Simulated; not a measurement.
Predict the output of the script below (unnamed code through its Python package).

Contents of `ch5io2si.xyz`:
```text
10

O    -2.09400   -1.28480    0.49990
Si   -0.51970   -1.00920    0.32020
O    -0.29090    0.56100   -0.16840
C     1.15880    0.98480   -0.36110
I     1.02320    3.00880   -0.97130
H    -2.67800   -0.44030    0.28880
H     0.04970   -1.92120   -0.70100
H     0.20160   -1.22550    1.60570
H     1.66890    0.89710    0.61090
H     1.56360    0.37810   -1.12090
```

The script, `ch5io2si_methods.py`:
```python
from pathlib import Path
import argparse

import dft as az
import numpy as np

parser = argparse.ArgumentParser(description="CH5IO2Si at several levels of theory.")
parser.add_argument("--basis", default="def2-SVP", help="basis")
args = parser.parse_args()


def main() -> None:
    ch5io2si = az.Crystal.molecule_from_extxyz("ch5io2si.xyz")

    calc = ch5io2si.calculation().basis(gaussian=args.basis)

    print("functional    E (Ha)        dipole (D)   HOMO (eV)  LUMO (eV)")
    for name in ["revpbe", "r2scan0", "blyp", "pbe"]:
        r = calc.functional(name).forces().orbitals().run(threads=1, runs_dir="runs").report
        lines = Path(r["orbitals_path"]).read_text().splitlines()
        field_of = lambda key: [line.split("=")[1].strip() for line in lines if line.startswith(key)]
        orbitals = [(27.211386 * float(e), s, float(n)) for e, s, n in zip(field_of("Ene="), field_of("Spin="), field_of("Occup="))]
        homo = max(e for e, _, n in orbitals if n > 0.5)
        lumo = min(e for e, _, n in orbitals if n < 0.5)
        dipole = 4.803205 * np.linalg.norm(r["charge_distribution"]["dipole_moment_e_ang"])
        print(f"{name:10s} {r['free_energy_ev'] / 27.211386246:14.6f} {dipole:9.3f} {homo:11.3f} {lumo:10.3f}")


if __name__ == "__main__":
    main()
```

```console
$ python ch5io2si_methods.py
functional    E (Ha)        dipole (D)   HOMO (eV)  LUMO (eV)
revpbe        -778.468553     0.519      -6.259     -1.819
r2scan0       -778.487647     0.713      -7.729     -0.939
blyp          -778.441325     0.563      -6.086     -1.752
pbe           -778.174387     0.524      -6.299     -1.903
```

Notes:
- Total energies depend on the basis set; only differences at equal settings carry meaning.
- The geometry is a force-field or estimated start, not a minimum of this method, and the basis set is short of its limit. A lower total doesn't mark the better method: functionals have no common bound, and MP2 and coupled cluster aren't variational.
- def2 sets replace the cores of elements past krypton by effective core potentials.
- Levels such as HOMO and LUMO are orbital energies: with these approximate functionals they aren't the ionisation energy and electron affinity, and their gap isn't the fundamental gap.
- Finished in 22 s on 1 thread of Arm Neoverse V2, with other jobs on the host, peak memory 0.34 GiB.

(A comment or docstring line of the script was reworded after the run, the code is as it ran; lines on the test bed's own set-up are left out of the output.)
